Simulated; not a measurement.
# Rb6O: the cost of one run

Program: an electronic-structure code. Level of theory: DFT PBE, scalar-relativistic, plane waves, PAW. These are calculated values, not measurements.

## Step 1: The starting structure

It takes space group Im-3m (No. 229, cubic). Conventional cell: a = 9.810 Å, b = 9.810 Å, c = 9.810 Å, α = 90.00°, β = 90.00°, γ = 90.00°. Rb (site symmetry 4mm) is surrounded by 1 O at 2.79 Å. O (site symmetry m-3m) has 6 Rb at 2.79 Å as nearest neighbours.

Coordinates:

```cif
data_structure
_symmetry_space_group_name_H-M 'P 1'
_symmetry_Int_Tables_number 1
_cell_length_a 8.4954
_cell_length_b 8.4954
_cell_length_c 8.4954
_cell_angle_alpha 109.471
_cell_angle_beta 109.471
_cell_angle_gamma 109.471
_cell_volume 471.98
loop_
_atom_site_label
_atom_site_type_symbol
_atom_site_fract_x
_atom_site_fract_y
_atom_site_fract_z
_atom_site_occupancy
Rb1 Rb 0.00000 0.28468 0.28468 1
Rb2 Rb 0.00000 0.71532 0.71532 1
Rb3 Rb 0.28468 0.00000 0.28468 1
Rb4 Rb 0.71532 0.00000 0.71532 1
Rb5 Rb 0.28468 0.28468 0.00000 1
Rb6 Rb 0.71532 0.71532 0.00000 1
O1 O 0.00000 0.00000 0.00000 1
```

It is the end of an earlier relaxation with the same method, from a database cell with other species swapped in; it is a trial structure. At a tolerance of 0.05 Å it has space group Im-3m (No. 229); it has 67.43 Å³/atom, an uncorrected energy of -0.40 eV/atom over the elements.

## Step 2: Electronic structure at the relaxed geometry

Contents of input.yaml:

```yaml
crystal:
  lattice:
    - [-4.9048007505, 4.9048007505, 4.9048007505]
    - [4.9048007505, -4.9048007505, 4.9048007505]
    - [4.9048007505, 4.9048007505, -4.9048007505]
  atoms:
    - { symbol: Rb, position: [0.0, 0.2846768789, 0.2846768789] }
    - { symbol: Rb, position: [0.0, 0.7153231211, 0.7153231211] }
    - { symbol: Rb, position: [0.2846768789, 0.0, 0.2846768789] }
    - { symbol: Rb, position: [0.7153231211, 0.0, 0.7153231211] }
    - { symbol: Rb, position: [0.2846768789, 0.2846768789, 0.0] }
    - { symbol: Rb, position: [0.7153231211, 0.7153231211, 0.0] }
    - { symbol: O, position: [0.0, 0.0, 0.0] }
basis:
  ecutwfc: 420
kpoints:
  mp_grid: { grid: [6, 6, 6] }
  band_path:
    path:
      - [[0.0, 0.0, 0.0], [0.5, -0.5, 0.5], [0.0, 0.0, 0.5], [0.0, 0.0, 0.0], [0.25, 0.25, 0.25], [0.5, -0.5, 0.5]]
      - [[0.25, 0.25, 0.25], [0.0, 0.0, 0.5]]
    npoints: 14
hamiltonian:
  xc: pbe
scf:
  occupations: { method: gaussian, width: 0.1 }
  n_extra_bands: 17
output:
  forces: true
  stress: true
  eigenvalues: true
  populations: true
  dos: { projected: true, de: 0.02, nscf_kmesh: { grid: [8, 8, 8] } }
  bader: true
```

On the command line:

```bash
$ dft run input.yaml --threads 1 --pin off --max-ram 2048MiB --backend cpu --events-out ev --progress --plain --runs-dir out
```

What time and memory should one allow on 1 thread of Arm Neoverse N1, shared host?

About 3.3 min, with a peak of 1.2 GiB.
